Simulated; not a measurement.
# AcP (wurtzite): from the first guess to the electronic structure, part 2 of 4

Task: find the zero-pressure cell of AcP (wurtzite) and describe its electrons. The cell was built by placing the elements on the sites of a structure type; the runs don't test whether it is the stable form.

DFT PBEsol, scalar-relativistic, plane waves, PAW.

**4. Stepping to 41.141 Å³/atom, shape and atoms relaxed (PBEsol, 4×4×4 mesh)**

input.yaml

```yaml
crystal:
  lattice:
    - [5.4716164757, 1.0e-10, 0.0]
    - [-2.735808238, 4.7385588677, 0.0]
    - [0.0, 0.0, 6.3470074031]
  atoms:
    - { symbol: Ac, position: [0.6666666667, 0.3333333333, 0.0637165524] }
    - { symbol: Ac, position: [0.3333333333, 0.6666666667, 0.5637165524] }
    - { symbol: P, position: [0.6666666667, 0.3333333333, 0.5614834476] }
    - { symbol: P, position: [0.3333333333, 0.6666666667, 0.0614834476] }
basis:
  ecutwfc: 600
  ecutrho_ratio: 5
kpoints:
  mp_grid: { grid: [4, 4, 4] }
hamiltonian:
  xc: pbesol
scf:
  occupations: { method: gaussian, width: 0.05 }
output:
  forces: true
  stress: true
  eigenvalues: true
relax:
  f_tol: 0.04
  max_steps: 40
  cell: { stress_tol: 0.4, fix: [volume] }
```

Standard output:

```text
Warning: RAYON_NUM_THREADS=4 ignored (pool sized by the plan → 4); use --threads N
Engine: dft, aarch64-unknown-linux-gnu
Pseudopotentials: kind: paw
Pseudopotential: Ac, paw, valence charge 21, recommended cutoff 590 eV (normal), Ac.paw
Pseudopotential: P, paw, valence charge 5, recommended cutoff 420 eV (normal), P.paw
Functional definition: PBEsol
  exchange = pbesol_x
  correlation = pbesol_c
Crystal: 4 atoms, lattice volume = 164.563 Å³
Basis set: ecut = 600 eV, 5485 PW (Γ), exchange–correlation on 100×100×120 points (8 copies of the dense FFT grid, shifted against one another)
Bands: 32, of which v1, the nominal top of the filled ones, is band 26 counted from 1 (25 counted from 0)
Symmetry: 12 space group operations
Space group: P63mc (ITA 186), of the structure as read, at distance tolerance 5.5e-5 Å
k-points: 12 of 64 (time reversal used)
Non-local potential: Ac, projectors of the file, l = 0: 3, l = 1: 3, l = 2: 3, l = 3: 3
Non-local potential: P, projectors of the file, l = 0: 2, l = 1: 2, l = 2: 2
PAW form: soft (Blöchl's): semilocal exchange-correlation on the pseudo side does not see the compensation charge
PAW frozen core: Ac, regenerated for the run's functional, and the local potential with it (the file was generated under x = pbe(κ = 0.804, μ = 0.2195149727645171), c = pbe(β = 0.06672455060314922))
PAW frozen core: P, regenerated for the run's functional, and the local potential with it (the file was generated under x = pbe(κ = 0.804, μ = 0.2195149727645171), c = pbe(β = 0.06672455060314922))
PAW one-centre angular grid: Ac, 590 points (default); XC on 64 Gauss nodes
PAW one-centre angular grid: P, 110 points (default); XC on 64 Gauss nodes
Initial density: superposition of atomic densities (chi_scale 0.1, normalization cell, long waves kept (reshape's long-wave potential 0.00 eV rms))
Initial wavefunctions: pseudopotential atomic-orbital guess
Functional: x = pbesol(κ = 0.804, μ = 0.12345679012345678), c = pbesol(β = 0.046)
SCF iter   1: F=—  HF=-33201.913742 eV  |F-HF|=—  |Δ(HF+E_count)|=         —  Δρ=2.34e-2  dr2=2.26e0  ethr=3.10e-3  ⟨swp⟩=12.2  Hψ=2241  notcnv=0
preconditioner: auto → Resta (q_TF=auto, 2.252 Å⁻¹)  ε∞=2.9  [insulator: Δε(μ)=1.152 eV  Ē_g=11.021 eV  σ=0.050 eV  W_gap=1.00  n_scr=22 (ndim 8)  ℏωp=15.3 eV  f_vac=0.023  D(μ)=0.00/eV (n_scr^D=0)  ε∞_Penn≈2.9]
SCF iter   2: F=—  HF=-33201.415856 eV  |F-HF|=—  |Δ(HF+E_count)|=   4.98e-1  Δρ=1.26e-2  dr2=5.19e-1  ethr=3.10e-3  ⟨swp⟩=2.2  Hψ=607  notcnv=0  defer=19
SCF iter   3: F=—  HF=-33201.317524 eV  |F-HF|=—  |Δ(HF+E_count)|=   9.83e-2  Δρ=3.60e-3  dr2=5.78e-2  ethr=9.99e-4  ⟨swp⟩=3.5  Hψ=554  notcnv=0  defer=19
SCF iter   4: F=—  HF=-33201.315487 eV  |F-HF|=—  |Δ(HF+E_count)|=   2.04e-3  Δρ=9.10e-4  dr2=2.02e-3  ethr=1.11e-4  ⟨swp⟩=2.2  Hψ=500  notcnv=0  defer=19
SCF iter   5: F=—  HF=-33201.317507 eV  |F-HF|=—  |Δ(HF+E_count)|=   2.02e-3  Δρ=2.30e-4  dr2=1.26e-4  ethr=3.88e-6  ⟨swp⟩=2.2  Hψ=530  notcnv=0  defer=19
SCF iter   6: F=—  HF=-33201.317659 eV  |F-HF|=—  |Δ(HF+E_count)|=   1.52e-4  Δρ=5.57e-5  dr2=7.05e-6  ethr=2.42e-7  ⟨swp⟩=3.1  Hψ=763  notcnv=0  defer=19
SCF iter   7: F=—  HF=-33201.317667 eV  |F-HF|=—  |Δ(HF+E_count)|=   7.92e-6  Δρ=8.58e-6  dr2=9.71e-8  ethr=1.92e-10  ⟨swp⟩=16.8  Hψ=2754  notcnv=0
SCF iter   8: F=-33201.317667 eV  HF=-33201.317667 eV  |F-HF|=6.77e-9  |Δ(HF+E_count)|=   9.63e-8  Δρ=2.42e-6  dr2=8.24e-9  ethr=1.87e-10  ⟨swp⟩=3.0  Hψ=1588  notcnv=0
SCF 1 converged in 8 iterations: F = -33201.317667 eV  dr2 = 8.24e-9
relax step   1: F+E_penalty+E_count = -33201.31766698 eV  Δ(F+E_penalty+E_count) = +0.000e0 eV  max|allowed force component| = 2.095e-2 eV/Å  Δτ_max = 0.0000 Å  P = -5.085 GPa  Ω = 164.563 Å³  fix = [volume]  reactions: volume -5.085 GPa  (8 SCF iters, dr2 threshold 1.00e-7 eV, accepted)
Initial density: handed on by an earlier stage of this run
Initial wavefunctions: pseudopotential atomic-orbital guess (no wavefunctions were taken with the density)
iter 1 solved again at ethr=4.77e-8 eV; its pass at ethr=3.10e-3 eV (dr2=2.48e-5 eV) is discarded
SCF iter   1: F=—  HF=-33201.317683 eV  |F-HF|=—  |Δ(HF+E_count)|=         —  Δρ=2.43e-6  dr2=8.44e-9  ethr=4.77e-8  ⟨swp⟩=5.6  Hψ=3781  notcnv=0
preconditioner: auto → Resta (q_TF=auto, 2.252 Å⁻¹)  ε∞=3.0  [insulator: Δε(μ)=0.623 eV  Ē_g=10.746 eV  σ=0.050 eV  W_gap=1.00  n_scr=22 (ndim 8)  ℏωp=15.3 eV  f_vac=0.125  D(μ)=0.00/eV (n_scr^D=0)  ε∞_Penn≈3.0]
SCF iter   2: F=—  HF=-33201.317667 eV  |F-HF|=—  |Δ(HF+E_count)|=   1.56e-5  Δρ=9.55e-7  dr2=1.50e-9  ethr=4.92e-12  ⟨swp⟩=9.3  Hψ=2542  notcnv=0
SCF iter   3: F=-33201.317667 eV  HF=-33201.317667 eV  |F-HF|=9.97e-10  |Δ(HF+E_count)|=   4.45e-9  Δρ=3.75e-7  dr2=2.69e-10  ethr=2.89e-12  ⟨swp⟩=2.9  Hψ=1351  notcnv=0
SCF 2 converged in 3 iterations: F = -33201.317667 eV  dr2 = 2.69e-10
relax step   2: F+E_penalty+E_count = -33201.31766698 eV  Δ(F+E_penalty+E_count) = -4.045e-9 eV  max|allowed force component| = 2.098e-2 eV/Å  Δτ_max = 0.0000 Å  P = -5.085 GPa  Ω = 164.563 Å³  fix = [volume]  reactions: volume -5.085 GPa  stress off target by 3.16e-1 GPa on what of the cell is left free  SCF on the basis re-selected at this cell (its energy is not comparable with the rows above)  (3 SCF iters)
basis re-selected at this cell: Δ(F+E_penalty+E_count) = -4.045e-9 eV, ΔP = +0.000 GPa vs the last step (what re-selecting the basis moved, of the pressure what is left beyond the Pulay correction that the steps carried, after the strain that the cell walked since its last selection, with what the two solves' SCF thresholds leave and, on support functions, any second-order correction that the steps lacked; it is no measure of the basis error at this ecutwfc). This SCF's stress stands 3.16e-1 GPa from its target on what of the cell is left free (relax.cell.stress_tol is 4.00e-1 GPa) and its largest allowed force component is 2.10e-2 eV/Å (relax.f_tol is 4.00e-2 eV/Å): within both
SCF converged after 3 iterations
Free energy (F): -33201.317667 eV
Harris-Foulkes:  -33201.317667 eV  (|F-HF|=9.97e-10)
Internal energy: -33201.317667 eV  (E = F + TS)
E sigma→0 (E₀):  -33201.317667 eV
Fermi energy:    7.316417 eV
--- Per-component energies (eV) ---
  E_band       = -1482.931827
  E_kinetic    = 924.535248
  E_local      = -8266.789701  (includes V_loc(G=0)·N_el)
  E_nonlocal   = 1334.922504
  E_hartree    = 2988.872352
  E_xc         = -1345.705769
  E_vxc        = -563.817787  (∫ρ·V_xc dr)
  E_paw        = -24065.970190  (= ΣΔE_a)
  E_vpaw       = -889.528329  (= ΣTr[D̂ρ^β])
  E_aug_tail   = 0.001342  (compensation charges beyond the density's cutoff)
  E_ewald      = -4771.751263
  E_core_change = 0.567810  (= ΣΔE_core)
  E_smearing   = -0.000000  (= −TS)
  E_closure    = -0.000000  (closes the sum)
  Σ components = -33201.317667   (vs F -33201.317667, Δ=0.00e0)
--- Forces (eV/Å), atoms counted from 1 ---
  atom   1  Ac     0.00000000     0.00000000    -0.02098333
  atom   2  Ac    -0.00000000    -0.00000000    -0.02098333
  atom   3  P      0.00000000     0.00000000     0.02098292
  atom   4  P     -0.00000000    -0.00000000     0.02098292
  max |Σ_I F_I| component: 8.26e-7 eV/Å
--- Stress (GPa, compression-positive) ---
       -5.243195       0.000000      -0.000000
       -0.000000      -5.243195      -0.000000
       -0.000000      -0.000000      -4.769381
  P = ⅓ Tr σ = -5.0853 GPa (-50.853 kbar)
--- Band table (eV; the first three rows and the last of 12) ---
  k-point 0: bands = ["-67.1493", "-67.1493", "-67.1493", "-67.1493", "-67.1377", "-67.1377", "-67.1377", "-67.1377", "-67.1177", "-67.1177", "-27.9623", "-27.9414", "-7.8180", "-7.7097", "-7.7097", "-7.5630", "-7.5630", "-7.4447", "-1.8457", "-1.4911", "5.6267", "5.6267", "5.7404", "5.7404", "6.4059", "7.0087", "8.1408", "8.4964", "8.4964", "10.0635", "10.4732", "10.5182"]
[... 3 lines left out ...]
--- Relaxed structure (1 steps of the walk, 1 accepted, 1 SCFs on fresh bases) ---
  F+E_penalty+E_count = -33201.31766698 eV   max|allowed force component| = 2.098e-2 eV/Å   (the final SCF, on the basis selected at the relaxed cell)
  cell:  # Å, volume = 164.5625 Å³
    - [5.471616475716351, 1.366025803714134e-10, 0.0]
    - [-2.7358082379764768, 4.738558867667539, 0.0]
    - [0.0, 0.0, 6.3470074031]
  atoms:
    - { symbol: Ac, position: [0.6666666666666667, 0.3333333333333335, 0.06371655240000001] }
    - { symbol: Ac, position: [0.33333333333333337, 0.6666666666666669, 0.5637165524] }
    - { symbol: P, position: [0.6666666666666667, 0.3333333333333335, 0.5614834476000001] }
    - { symbol: P, position: [0.33333333333333337, 0.6666666666666669, 0.061483447600000005] }
```

Wall time 13 s (4 threads of an Arm CPU, shared host); peak memory 0.88 GiB.

The steps of the relaxation:

```csv
step,energy from step 1 (meV/atom),largest force component (eV/Å),pressure (GPa),volume (Å³/atom)
1,0.0,0.021,-5.09,41.141
2,0.0,0.021,-5.09,41.141
```

Step 1 is the start. Step 2 repeats the geometry before it on a plane-wave basis chosen anew for the final cell, which leaves the energy as it was.

In short: volume 41.141 Å³/atom, pressure -5.09 GPa, gap on the mesh 0.62 eV.

**5. Volume 39.084 Å³/atom, shape and atoms relaxed (PBEsol, 4×4×4 mesh)**

input.yaml: that of step 4 with these lines changed.

```diff
@@ -2,5 +2,5 @@
   lattice:
-    - [5.4716164757, 1.0e-10, 0.0]
-    - [-2.735808238, 4.7385588677, 0.0]
-    - [0.0, 0.0, 6.3470074031]
+    - [5.3788592941, 1.0e-10, 0.0]
+    - [-2.6894296471, 4.658228792, 0.0]
+    - [0.0, 0.0, 6.2394102202]
   atoms:
```

Standard output:

```text
Warning: RAYON_NUM_THREADS=4 ignored (pool sized by the plan → 4); use --threads N
Engine: dft, aarch64-unknown-linux-gnu
Pseudopotentials: kind: paw
Pseudopotential: Ac, paw, valence charge 21, recommended cutoff 590 eV (normal), Ac.paw
Pseudopotential: P, paw, valence charge 5, recommended cutoff 420 eV (normal), P.paw
Functional definition: PBEsol
  exchange = pbesol_x
  correlation = pbesol_c
Crystal: 4 atoms, lattice volume = 156.334 Å³
Basis set: ecut = 600 eV, 5221 PW (Γ), exchange–correlation on 100×100×120 points (8 copies of the dense FFT grid, shifted against one another)
Bands: 32, of which v1, the nominal top of the filled ones, is band 26 counted from 1 (25 counted from 0)
Symmetry: 12 space group operations
Space group: P63mc (ITA 186), of the structure as read, at distance tolerance 5.4e-5 Å
k-points: 12 of 64 (time reversal used)
Non-local potential: Ac, projectors of the file, l = 0: 3, l = 1: 3, l = 2: 3, l = 3: 3
Non-local potential: P, projectors of the file, l = 0: 2, l = 1: 2, l = 2: 2
PAW form: soft (Blöchl's): semilocal exchange-correlation on the pseudo side does not see the compensation charge
PAW frozen core: Ac, regenerated for the run's functional, and the local potential with it (the file was generated under x = pbe(κ = 0.804, μ = 0.2195149727645171), c = pbe(β = 0.06672455060314922))
PAW frozen core: P, regenerated for the run's functional, and the local potential with it (the file was generated under x = pbe(κ = 0.804, μ = 0.2195149727645171), c = pbe(β = 0.06672455060314922))
PAW one-centre angular grid: Ac, 590 points (default); XC on 64 Gauss nodes
PAW one-centre angular grid: P, 110 points (default); XC on 64 Gauss nodes
Initial density: superposition of atomic densities (chi_scale 0.1, normalization cell, long waves kept (reshape's long-wave potential 0.00 eV rms))
Initial wavefunctions: pseudopotential atomic-orbital guess
Functional: x = pbesol(κ = 0.804, μ = 0.12345679012345678), c = pbesol(β = 0.046)
SCF iter   1: F=—  HF=-33202.176641 eV  |F-HF|=—  |Δ(HF+E_count)|=         —  Δρ=2.44e-2  dr2=2.32e0  ethr=3.10e-3  ⟨swp⟩=12.6  Hψ=2301  notcnv=0
preconditioner: auto → Resta (q_TF=auto, 2.271 Å⁻¹)  ε∞=3.0  [insulator: Δε(μ)=1.088 eV  Ē_g=11.057 eV  σ=0.050 eV  W_gap=1.00  n_scr=22 (ndim 8)  ℏωp=15.7 eV  f_vac=0.013  D(μ)=0.00/eV (n_scr^D=0)  ε∞_Penn≈3.0]
SCF iter   2: F=—  HF=-33201.649859 eV  |F-HF|=—  |Δ(HF+E_count)|=   5.27e-1  Δρ=1.31e-2  dr2=5.55e-1  ethr=3.10e-3  ⟨swp⟩=2.2  Hψ=612  notcnv=0  defer=21
SCF iter   3: F=—  HF=-33201.532315 eV  |F-HF|=—  |Δ(HF+E_count)|=   1.18e-1  Δρ=3.57e-3  dr2=5.49e-2  ethr=1.07e-3  ⟨swp⟩=3.5  Hψ=561  notcnv=0  defer=21
SCF iter   4: F=—  HF=-33201.529920 eV  |F-HF|=—  |Δ(HF+E_count)|=   2.40e-3  Δρ=9.38e-4  dr2=2.05e-3  ethr=1.06e-4  ⟨swp⟩=2.2  Hψ=495  notcnv=0  defer=21
SCF iter   5: F=—  HF=-33201.531918 eV  |F-HF|=—  |Δ(HF+E_count)|=   2.00e-3  Δρ=2.18e-4  dr2=1.01e-4  ethr=3.94e-6  ⟨swp⟩=2.1  Hψ=506  notcnv=0  defer=21
SCF iter   6: F=—  HF=-33201.532074 eV  |F-HF|=—  |Δ(HF+E_count)|=   1.56e-4  Δρ=5.22e-5  dr2=5.12e-6  ethr=1.94e-7  ⟨swp⟩=2.7  Hψ=692  notcnv=0  defer=21
SCF iter   7: F=—  HF=-33201.531916 eV  |F-HF|=—  |Δ(HF+E_count)|=   1.58e-4  Δρ=7.28e-6  dr2=6.98e-8  ethr=1.92e-10  ⟨swp⟩=16.3  Hψ=2631  notcnv=0
SCF iter   8: F=-33201.531916 eV  HF=-33201.531916 eV  |F-HF|=1.14e-9  |Δ(HF+E_count)|=   9.28e-8  Δρ=2.40e-6  dr2=7.69e-9  ethr=1.34e-10  ⟨swp⟩=3.0  Hψ=1467  notcnv=0
SCF 1 converged in 8 iterations: F = -33201.531916 eV  dr2 = 7.69e-9
relax step   1: F+E_penalty+E_count = -33201.53191597 eV  Δ(F+E_penalty+E_count) = +0.000e0 eV  max|allowed force component| = 2.896e-2 eV/Å  Δτ_max = 0.0000 Å  P = -3.166 GPa  Ω = 156.334 Å³  fix = [volume]  reactions: volume -3.166 GPa  (8 SCF iters, dr2 threshold 1.00e-7 eV, accepted)
[... 11 lines left out ...]
relax step   2: F+E_penalty+E_count = -33201.53900066 eV  Δ(F+E_penalty+E_count) = -7.085e-3 eV  max|allowed force component| = 8.991e-3 eV/Å  Δτ_max = 0.0039 Å  P = -3.337 GPa  Ω = 156.334 Å³  energy of the carried Pulay correction = -2.858e-7 eV  fix = [volume]  reactions: volume -3.337 GPa  (5 SCF iters, dr2 threshold 4.00e-7 eV, accepted)
[... 8 lines left out ...]
relax step   3: F+E_penalty+E_count = -33201.53900430 eV  Δ(F+E_penalty+E_count) = -3.642e-6 eV  max|allowed force component| = 8.931e-3 eV/Å  Δτ_max = 0.0000 Å  P = -3.337 GPa  Ω = 156.334 Å³  fix = [volume]  reactions: volume -3.337 GPa  stress off target by 6.29e-2 GPa on what of the cell is left free  SCF on the basis re-selected at this cell (its energy is not comparable with the rows above)  (3 SCF iters)
basis re-selected at this cell: Δ(F+E_penalty+E_count) = -3.642e-6 eV, ΔP = +0.000 GPa vs the last step (what re-selecting the basis moved, of the pressure what is left beyond the Pulay correction that the steps carried, after the strain that the cell walked since its last selection, with what the two solves' SCF thresholds leave and, on support functions, any second-order correction that the steps lacked; it is no measure of the basis error at this ecutwfc). The dense FFT grid was sized anew with the basis: this SCF ran on 48×48×60 points, the steps before it on 50×50×60, so part of this shift can come from that change (see relax.cell in the input reference). This SCF's stress stands 6.29e-2 GPa from its target on what of the cell is left free (relax.cell.stress_tol is 4.00e-1 GPa) and its largest allowed force component is 8.93e-3 eV/Å (relax.f_tol is 4.00e-2 eV/Å): within both
SCF converged after 3 iterations
Free energy (F): -33201.539004 eV
Harris-Foulkes:  -33201.539004 eV  (|F-HF|=4.57e-8)
Internal energy: -33201.539004 eV  (E = F + TS)
E sigma→0 (E₀):  -33201.539004 eV
Fermi energy:    7.784364 eV
--- Per-component energies (eV) ---
  E_band       = -1449.937174
  E_kinetic    = 927.922159
  E_local      = -8126.345132  (includes V_loc(G=0)·N_el)
  E_nonlocal   = 1335.726230
  E_hartree    = 2934.119430
  E_xc         = -1347.184855
  E_vxc        = -565.760155  (∫ρ·V_xc dr)
  E_paw        = -24066.166214  (= ΣΔE_a)
  E_vpaw       = -889.721540  (= ΣTr[D̂ρ^β])
  E_aug_tail   = 0.001332  (compensation charges beyond the density's cutoff)
  E_ewald      = -4860.179765
  E_core_change = 0.567810  (= ΣΔE_core)
  E_smearing   = -0.000000  (= −TS)
  E_closure    = -0.000000  (closes the sum)
  Σ components = -33201.539004   (vs F -33201.539004, Δ=0.00e0)
--- Forces (eV/Å), atoms counted from 1 ---
  atom   1  Ac    -0.00000000    -0.00000000    -0.00893161
  atom   2  Ac     0.00000000     0.00000000    -0.00893161
  atom   3  P     -0.00000000    -0.00000000     0.00892965
  atom   4  P      0.00000000     0.00000000     0.00892965
  max |Σ_I F_I| component: 3.92e-6 eV/Å
--- Stress (GPa, compression-positive) ---
       -3.305827      -0.000000       0.000000
       -0.000000      -3.305827       0.000000
        0.000000       0.000000      -3.400233
  P = ⅓ Tr σ = -3.3373 GPa (-33.373 kbar)
--- Band table (eV; the first three rows and the last of 12) ---
  k-point 0: bands = ["-66.4114", "-66.4114", "-66.4114", "-66.4114", "-66.4047", "-66.4047", "-66.4047", "-66.4047", "-66.3866", "-66.3866", "-27.2599", "-27.2336", "-7.2037", "-7.0552", "-7.0552", "-6.8868", "-6.8868", "-6.7560", "-1.4311", "-1.0682", "6.0353", "6.0353", "6.2067", "6.2067", "6.9418", "7.4929", "8.7535", "9.0265", "9.0265", "10.5565", "11.1245", "11.1282"]
[... 3 lines left out ...]
--- Relaxed structure (2 steps of the walk, 2 accepted, 1 SCFs on fresh bases) ---
  F+E_penalty+E_count = -33201.53900430 eV   max|allowed force component| = 8.931e-3 eV/Å   (the final SCF, on the basis selected at the relaxed cell)
  cell:  # Å, volume = 156.3344 Å³
    - [5.349281368984577, 7.84337395761767e-11, -3.2381474193895516e-18]
    - [-2.6746406845602144, 4.632613557492226, 1.5871473854869873e-18]
    - [-3.756210935887611e-18, -4.276334261458653e-20, 6.308600457449074]
  atoms:
    - { symbol: Ac, position: [0.6666666666666667, 0.3333333333333333, 0.06308534800983785] }
    - { symbol: Ac, position: [0.33333333333333337, 0.6666666666666667, 0.5630853480098378] }
    - { symbol: P, position: [0.6666666666666667, 0.3333333333333333, 0.5621146519901622] }
    - { symbol: P, position: [0.33333333333333337, 0.6666666666666667, 0.06211465199016213] }
```

Run time: 17 s. Hardware: 4 threads of an Arm CPU, shared host; peak memory 0.87 GiB.

The steps of the relaxation:

```csv
step,energy from step 1 (meV/atom),largest force component (eV/Å),pressure (GPa),volume (Å³/atom)
1,0.0,0.029,-3.17,39.084
2,-1.8,0.009,-3.34,39.084
3,-1.8,0.009,-3.34,39.084
```

Step 1 is the start. Step 3 repeats the geometry before it on a plane-wave basis chosen anew for the final cell, which leaves the energy as it was. The run keeps the 12 symmetry operations that it found, so it can't reach a distortion that breaks them.

Result: volume 39.084 Å³/atom, pressure -3.34 GPa, gap on the mesh 0.59 eV.

(Continued in part 3 of 4.)
